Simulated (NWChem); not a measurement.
# C5H8; SMILES C=C/C=C/C

```xyz
13

C     -0.2547     2.5311     0.0000
C      0.3945     1.3578     0.0000
C     -0.2499     0.0557     0.0000
C      0.4111    -1.1143     0.0000
C     -0.2197    -2.4639     0.0000
H     -1.3485     2.5759     0.0000
H      0.2825     3.4823     0.0000
H      1.4917     1.3556     0.0000
H     -1.3477     0.0486     0.0000
H      1.5090    -1.0864     0.0000
H      0.0901    -3.0495     0.8825
H     -1.3179    -2.4019     0.0000
H      0.0901    -3.0495    -0.8825
```
Atoms are numbered in this order, from 1.

Computed with NWChem. Pople sets run with spherical d functions. STO-3G and 3-21G are far too small for this property and stand as cheap habits. All runs use the structure optimised with PBE0/def2-SVP. No frequency run checked for a minimum. GIAO values for the isolated, static molecule; σ is the absolute isotropic shielding, δ = σ(reference) − σ with the isolated reference molecule computed at the same levels (13C: tetramethylsilane, 1H: tetramethylsilane).

| level | δ C1 (ppm) | δ C2 (ppm) | δ C3 (ppm) | δ H7 (ppm) | δ H9 (ppm) | δ H10 (ppm) | δ H11 (rotor mean) (ppm) | relative time |
|---|---|---|---|---|---|---|---|---|
| Hartree-Fock/STO-3G | 114.9 | 123.6 | 120.8 | 5.68 | 6.16 | 5.60 | 1.60 | 1 |
| B3LYP/6-31G* | 109.6 | 129.5 | 125.6 | 4.85 | 5.89 | 5.58 | 1.72 | 10 |
| PBE/pcSseg-1 | 119.8 | 144.3 | 139.3 | 5.13 | 6.11 | 5.77 | 1.90 | 20 |

Relative times are rough (shared machine, one core).
